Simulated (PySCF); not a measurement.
# Rf⁷⁴⁺, Rf⁷⁵⁺: ionisation energy in even-tempered 17s11p7d4f4g

Wanted: the ionisation energy of rutherfordium, up a ladder of methods.

Program: PySCF 2.14.0. Level of theory: unrestricted determinants in a Gaussian basis, no spin-orbit coupling in the energies. These are calculated values, not measurements, unless marked.

## (1) What is computed

* Element: rutherfordium (Z = 104)
* Basis: an uncontracted even-tempered set (17 s from 14 bohr⁻², ratio 2.5; 11 p from 19 bohr⁻², ratio 2.5; 7 d from 33 bohr⁻², ratio 2.5; 4 f from 81 bohr⁻², ratio 2.7; 4 g from 120 bohr⁻², ratio 2.7)
* Hamiltonian: no relativity, point nucleus
* State 1: Rf⁷⁴⁺: [Ar] 3d10 4s2, closed-shell 1S
* State 2: Rf⁷⁵⁺: [Ar] 3d10 4s1, 2S determinant
* Methods: UHF, LDA, PBE, PBE0, r2SCAN, M06-2X, M06, MP2
* Core shells frozen in the correlated runs: outer shells: [Ne] (for Rf⁷⁴⁺)

Outer shells as boxes (Hund's rule):

Rf74+ [Ar] 3d10 4s2
```
[Ar] core
3d [↑↓][↑↓][↑↓][↑↓][↑↓]
4s [↑↓]
```

Rf75+ [Ar] 3d10 4s1
```
[Ar] core
3d [↑↓][↑↓][↑↓][↑↓][↑↓]
4s [↑ ]
```

The runs were made by one driver on top of PySCF. The scripts below sum up each run's settings (the driver also hands on starting orbitals that pick excited configurations, and frozen orbitals as a list rather than a count), and the logs come from the driver's own runs. The driver starts from symmetry-adapted Hartree-Fock orbitals, holds the occupation by maximum overlap and uses a logarithmic radial grid for functionals, so a plain start would take other cycles.

The integrals over 149 functions and the set-up took 1.5 s of CPU time.

## (2) Rf⁷⁴⁺

#### UHF

The input, input.py:

```python
from pyscf import gto, scf, dft, mp, cc
mol = gto.M(atom="Rf 0 0 0", charge=74, spin=0, symmetry="D2h",
            basis=gto.etbs([(0, 17, 14, 2.5), (1, 11, 19, 2.5), (2, 7, 33, 2.5), (3, 4, 81, 2.7), (4, 4, 120, 2.7)]))
mf = scf.UHF(mol)
mf.irrep_nelec = {'Ag': (6, 6), 'B1g': (1, 1), 'B2g': (1, 1), 'B3g': (1, 1), 'B1u': (2, 2), 'B2u': (2, 2), 'B3u': (2, 2)}
mf.kernel()
```

Log:

```text
damping factor = 0
level_shift factor = 0
DIIS = <class 'pyscf.scf.diis.CDIIS'>
diis_start_cycle = 1
diis_space = 10
diis_damp = 0
SCF conv_tol = 1e-09
SCF conv_tol_grad = None
number electrons alpha = 15  beta = 15
cycle= 1 E= -29119.4585151126  delta_E= 6.18e-11  |g|= 4.33e-07  |ddm|= 6.41e-07
converged SCF energy = -29119.4585151126  <S^2> = -1.9539925e-14  2S+1 = 1
```

CPU time 20 s on a shared host, the integrals not counted.

The occupied shells:

| shell | electrons | mean orbital energy (eV) | spread (eV) | rms radius (bohr) |
| --- | --- | --- | --- | --- |
| 1s | 2 | -135458.7 | 0 | 0.0168 |
| 2s | 2 | -28360.8 | 0 | 0.0653 |
| 2p | 6 | -27694.6 | 0 | 0.0559 |
| 3s | 2 | -10872.3 | 0 | 0.155 |
| 3p | 6 | -10554.3 | 0 | 0.147 |
| 3d | 10 | -9993.3 | 0 | 0.127 |
| 4s | 2 | -5605.4 | 0 | 0.299 |

⟨S²⟩ = 0.000, ⟨L²⟩ = 0.00.

Spin-orbit constants on these orbitals (cm⁻¹; bare nucleus, screened nucleus, mean field): 3p 4217000, 4136000, 4088000; 3d 1032000, 932500, 922100.

A non-relativistic calculation at this Z misses sizeable relativistic shifts. The p, d and f levels are scalar averages; spin-orbit coupling splits them strongly at this Z.

#### LDA

input.py differs from the last one in:

```diff
@@ -3,3 +3,3 @@
             basis=gto.etbs([(0, 17, 14, 2.5), (1, 11, 19, 2.5), (2, 7, 33, 2.5), (3, 4, 81, 2.7), (4, 4, 120, 2.7)]))
-mf = scf.UHF(mol)
+mf = dft.UKS(mol, xc="LDA,VWN")
 mf.irrep_nelec = {'Ag': (6, 6), 'B1g': (1, 1), 'B2g': (1, 1), 'B3g': (1, 1), 'B1u': (2, 2), 'B2u': (2, 2), 'B3u': (2, 2)}
```

Log:

```text
damping factor = 0
level_shift factor = 0
DIIS = <class 'pyscf.scf.diis.CDIIS'>
diis_start_cycle = 1
diis_space = 10
diis_damp = 0
SCF conv_tol = 1e-09
SCF conv_tol_grad = None
number electrons alpha = 15  beta = 15
XC functionals = LDA,VWN
    P. A. M. Dirac.,  Math. Proc. Cambridge Philos. Soc. 26, 376 (1930)
    F. Bloch.,  Z. Phys. 57, 545 (1929)
    S. H. Vosko, L. Wilk, and M. Nusair.,  Can. J. Phys. 58, 1200 (1980)
cycle= 1 E= -29106.9905970903  delta_E= -0.0207  |g|= 0.0666  |ddm|= 0.0608
cycle= 2 E= -29106.9906061051  delta_E= -9.01e-06  |g|= 0.00736  |ddm|= 0.00274
cycle= 3 E= -29106.990606256  delta_E= -1.51e-07  |g|= 0.000207  |ddm|= 0.000254
cycle= 4 E= -29106.9906062561  delta_E= -6.18e-11  |g|= 3.56e-07  |ddm|= 6.26e-06
converged SCF energy = -29106.9906062561  <S^2> = -1.0658141e-14  2S+1 = 1
```

CPU time 1.1 s on a shared host, the integrals not counted.

#### PBE

The input, input.py:

```python
from pyscf import gto, scf, dft, mp, cc
mol = gto.M(atom="Rf 0 0 0", charge=74, spin=0, symmetry="D2h",
            basis=gto.etbs([(0, 17, 14, 2.5), (1, 11, 19, 2.5), (2, 7, 33, 2.5), (3, 4, 81, 2.7), (4, 4, 120, 2.7)]))
mf = dft.UKS(mol, xc="PBE")
mf.irrep_nelec = {'Ag': (6, 6), 'B1g': (1, 1), 'B2g': (1, 1), 'B3g': (1, 1), 'B1u': (2, 2), 'B2u': (2, 2), 'B3u': (2, 2)}
mf.kernel()
```

Log:

```text
damping factor = 0
level_shift factor = 0
DIIS = <class 'pyscf.scf.diis.CDIIS'>
diis_start_cycle = 1
diis_space = 10
diis_damp = 0
SCF conv_tol = 1e-09
SCF conv_tol_grad = None
number electrons alpha = 15  beta = 15
XC functionals = PBE
    J. P. Perdew, K. Burke, and M. Ernzerhof.,  Phys. Rev. Lett. 77, 3865 (1996)
    J. P. Perdew, K. Burke, and M. Ernzerhof.,  Phys. Rev. Lett. 78, 1396 (1997)
    J. P. Perdew, K. Burke, and M. Ernzerhof.,  Phys. Rev. Lett. 77, 3865 (1996)
    J. P. Perdew, K. Burke, and M. Ernzerhof.,  Phys. Rev. Lett. 78, 1396 (1997)
cycle= 1 E= -29119.5399190986  delta_E= -0.0122  |g|= 0.0135  |ddm|= 0.0727
cycle= 2 E= -29119.5399195244  delta_E= -4.26e-07  |g|= 0.00128  |ddm|= 0.000734
cycle= 3 E= -29119.5399195298  delta_E= -5.35e-09  |g|= 9.47e-05  |ddm|= 5.35e-05
cycle= 4 E= -29119.5399195298  delta_E= 1.09e-11  |g|= 6.37e-07  |ddm|= 2.78e-06
converged SCF energy = -29119.5399195298  <S^2> = -1.9539925e-14  2S+1 = 1
```

It used 1.8 s of CPU time after the integrals (shared host).

#### PBE0

The input, input.py:

```python
from pyscf import gto, scf, dft, mp, cc
mol = gto.M(atom="Rf 0 0 0", charge=74, spin=0, symmetry="D2h",
            basis=gto.etbs([(0, 17, 14, 2.5), (1, 11, 19, 2.5), (2, 7, 33, 2.5), (3, 4, 81, 2.7), (4, 4, 120, 2.7)]))
mf = dft.UKS(mol, xc="PBE0")
mf.irrep_nelec = {'Ag': (6, 6), 'B1g': (1, 1), 'B2g': (1, 1), 'B3g': (1, 1), 'B1u': (2, 2), 'B2u': (2, 2), 'B3u': (2, 2)}
mf.kernel()
```

Log:

```text
damping factor = 0
level_shift factor = 0
DIIS = <class 'pyscf.scf.diis.CDIIS'>
diis_start_cycle = 1
diis_space = 10
diis_damp = 0
SCF conv_tol = 1e-09
SCF conv_tol_grad = None
number electrons alpha = 15  beta = 15
XC functionals = PBE0
    C. Adamo and V. Barone.,  J. Chem. Phys. 110, 6158 (1999)
    M. Ernzerhof and G. E. Scuseria.,  J. Chem. Phys. 110, 5029 (1999)
cycle= 1 E= -29119.9563128075  delta_E= -0.00678  |g|= 0.0118  |ddm|= 0.0552
cycle= 2 E= -29119.9563130671  delta_E= -2.6e-07  |g|= 0.00071  |ddm|= 0.000702
cycle= 3 E= -29119.9563130687  delta_E= -1.63e-09  |g|= 7.25e-05  |ddm|= 2.73e-05
cycle= 4 E= -29119.9563130687  delta_E= 2.91e-11  |g|= 4.39e-07  |ddm|= 2.38e-06
converged SCF energy = -29119.9563130687  <S^2> = -2.1316282e-14  2S+1 = 1
```

It used 3.3 s of CPU time after the integrals (shared host).

#### r2SCAN

The input, input.py:

```python
from pyscf import gto, scf, dft, mp, cc
mol = gto.M(atom="Rf 0 0 0", charge=74, spin=0, symmetry="D2h",
            basis=gto.etbs([(0, 17, 14, 2.5), (1, 11, 19, 2.5), (2, 7, 33, 2.5), (3, 4, 81, 2.7), (4, 4, 120, 2.7)]))
mf = dft.UKS(mol, xc="R2SCAN")
mf.irrep_nelec = {'Ag': (6, 6), 'B1g': (1, 1), 'B2g': (1, 1), 'B3g': (1, 1), 'B1u': (2, 2), 'B2u': (2, 2), 'B3u': (2, 2)}
mf.kernel()
```

Log:

```text
damping factor = 0
level_shift factor = 0
DIIS = <class 'pyscf.scf.diis.CDIIS'>
diis_start_cycle = 1
diis_space = 10
diis_damp = 0
SCF conv_tol = 1e-09
SCF conv_tol_grad = None
number electrons alpha = 15  beta = 15
XC functionals = R2SCAN
    J. W. Furness, A. D. Kaplan, J. Ning, J. P. Perdew, and J. Sun.,  J. Phys. Chem. Lett. 11, 8208-8215 (2020)
    J. W. Furness, A. D. Kaplan, J. Ning, J. P. Perdew, and J. Sun.,  J. Phys. Chem. Lett. 11, 9248-9248 (2020)
    J. W. Furness, A. D. Kaplan, J. Ning, J. P. Perdew, and J. Sun.,  J. Phys. Chem. Lett. 11, 8208-8215 (2020)
    J. W. Furness, A. D. Kaplan, J. Ning, J. P. Perdew, and J. Sun.,  J. Phys. Chem. Lett. 11, 9248-9248 (2020)
cycle= 1 E= -29120.4423945672  delta_E= -0.00596  |g|= 0.0221  |ddm|= 0.0261
cycle= 2 E= -29120.4423961273  delta_E= -1.56e-06  |g|= 0.00263  |ddm|= 0.00128
cycle= 3 E= -29120.4423961487  delta_E= -2.14e-08  |g|= 7.86e-05  |ddm|= 9.8e-05
cycle= 4 E= -29120.4423961487  delta_E= -3.64e-12  |g|= 5.11e-07  |ddm|= 1.89e-06
converged SCF energy = -29120.4423961487  <S^2> = -2.1316282e-14  2S+1 = 1
```

It used 3 s of CPU time after the integrals (shared host).

#### M06-2X

The input, input.py:

```python
from pyscf import gto, scf, dft, mp, cc
mol = gto.M(atom="Rf 0 0 0", charge=74, spin=0, symmetry="D2h",
            basis=gto.etbs([(0, 17, 14, 2.5), (1, 11, 19, 2.5), (2, 7, 33, 2.5), (3, 4, 81, 2.7), (4, 4, 120, 2.7)]))
mf = dft.UKS(mol, xc="M062X")
mf.irrep_nelec = {'Ag': (6, 6), 'B1g': (1, 1), 'B2g': (1, 1), 'B3g': (1, 1), 'B1u': (2, 2), 'B2u': (2, 2), 'B3u': (2, 2)}
mf.kernel()
```

Log:

```text
damping factor = 0
level_shift factor = 0
DIIS = <class 'pyscf.scf.diis.CDIIS'>
diis_start_cycle = 1
diis_space = 10
diis_damp = 0
SCF conv_tol = 1e-09
SCF conv_tol_grad = None
number electrons alpha = 15  beta = 15
XC functionals = M062X
    Y. Zhao and D. G. Truhlar.,  Theor. Chem. Acc. 120, 215 (2008)
    Y. Zhao and D. G. Truhlar.,  Theor. Chem. Acc. 120, 215 (2008)
cycle= 1 E= -29122.1625864408  delta_E= -0.0236  |g|= 0.0992  |ddm|= 0.0574
cycle= 2 E= -29122.1625943183  delta_E= -7.88e-06  |g|= 0.00592  |ddm|= 0.00233
cycle= 3 E= -29122.1625944108  delta_E= -9.26e-08  |g|= 0.000483  |ddm|= 0.000199
cycle= 4 E= -29122.1625944114  delta_E= -6.04e-10  |g|= 2.47e-07  |ddm|= 1.57e-05
converged SCF energy = -29122.1625944114  <S^2> = -1.7763568e-14  2S+1 = 1
```

CPU time 4.9 s on a shared host, the integrals not counted.

#### M06

The input, input.py:

```python
from pyscf import gto, scf, dft, mp, cc
mol = gto.M(atom="Rf 0 0 0", charge=74, spin=0, symmetry="D2h",
            basis=gto.etbs([(0, 17, 14, 2.5), (1, 11, 19, 2.5), (2, 7, 33, 2.5), (3, 4, 81, 2.7), (4, 4, 120, 2.7)]))
mf = dft.UKS(mol, xc="M06")
mf.irrep_nelec = {'Ag': (6, 6), 'B1g': (1, 1), 'B2g': (1, 1), 'B3g': (1, 1), 'B1u': (2, 2), 'B2u': (2, 2), 'B3u': (2, 2)}
mf.kernel()
```

Log:

```text
damping factor = 0
level_shift factor = 0
DIIS = <class 'pyscf.scf.diis.CDIIS'>
diis_start_cycle = 1
diis_space = 10
diis_damp = 0
SCF conv_tol = 1e-09
SCF conv_tol_grad = None
number electrons alpha = 15  beta = 15
XC functionals = M06
    Y. Zhao and D. G. Truhlar.,  Theor. Chem. Acc. 120, 215 (2008)
    Y. Zhao and D. G. Truhlar.,  Theor. Chem. Acc. 120, 215 (2008)
cycle= 1 E= -29119.8514313858  delta_E= -0.00722  |g|= 0.214  |ddm|= 0.0899
cycle= 2 E= -29119.8514333819  delta_E= -2e-06  |g|= 0.00361  |ddm|= 0.00172
cycle= 3 E= -29119.8514334069  delta_E= -2.5e-08  |g|= 0.000377  |ddm|= 0.000103
cycle= 4 E= -29119.8514334073  delta_E= -3.97e-10  |g|= 4.51e-06  |ddm|= 1.2e-05
converged SCF energy = -29119.8514334073  <S^2> = -2.3092639e-14  2S+1 = 1
```

It used 4.8 s of CPU time after the integrals (shared host).

#### MP2 (outer shells)

The input, input.py:

```python
from pyscf import gto, scf, dft, mp, cc
mol = gto.M(atom="Rf 0 0 0", charge=74, spin=0, symmetry="D2h",
            basis=gto.etbs([(0, 17, 14, 2.5), (1, 11, 19, 2.5), (2, 7, 33, 2.5), (3, 4, 81, 2.7), (4, 4, 120, 2.7)]))
mf = scf.UHF(mol)
mf.irrep_nelec = {'Ag': (6, 6), 'B1g': (1, 1), 'B2g': (1, 1), 'B3g': (1, 1), 'B1u': (2, 2), 'B2u': (2, 2), 'B3u': (2, 2)}
mf.kernel()
mp.UMP2(mf, frozen=5).kernel()
```

The driver printed no log here.

CPU time 2.9 s on a shared host, the integrals not counted.

With 20 electrons correlated, the MP2 correlation energy is -1.01094 hartree (-0.31858 same spin, -0.69237 opposite spin); the SCS form gives -0.93703. Largest pairs of shells: 3d-3d -0.4149, 3p-3d -0.2261, 4s-4s -0.1154, 3d-4s -0.0833, 3p-3p -0.0638.

Radial density 4πr²ρ of Rf⁷⁴⁺ at UHF:

| r (bohr) | density |
| --- | --- |
| 0.000224 | 0.494 |
| 0.000378 | 1.35 |
| 0.000635 | 3.63 |
| 0.00107 | 9.38 |
| 0.00180 | 22.8 |
| 0.00302 | 50.0 |
| 0.00508 | 92.5 |
| 0.00855 | 130 |
| 0.0144 | 129 |
| 0.0242 | 133 |
| 0.0407 | 188 |
| 0.0684 | 156 |
| 0.115 | 166 |
| 0.194 | 53.3 |
| 0.326 | 9.49 |
| 0.548 | 0.151 |

(Part 1 of 2 ends here.)
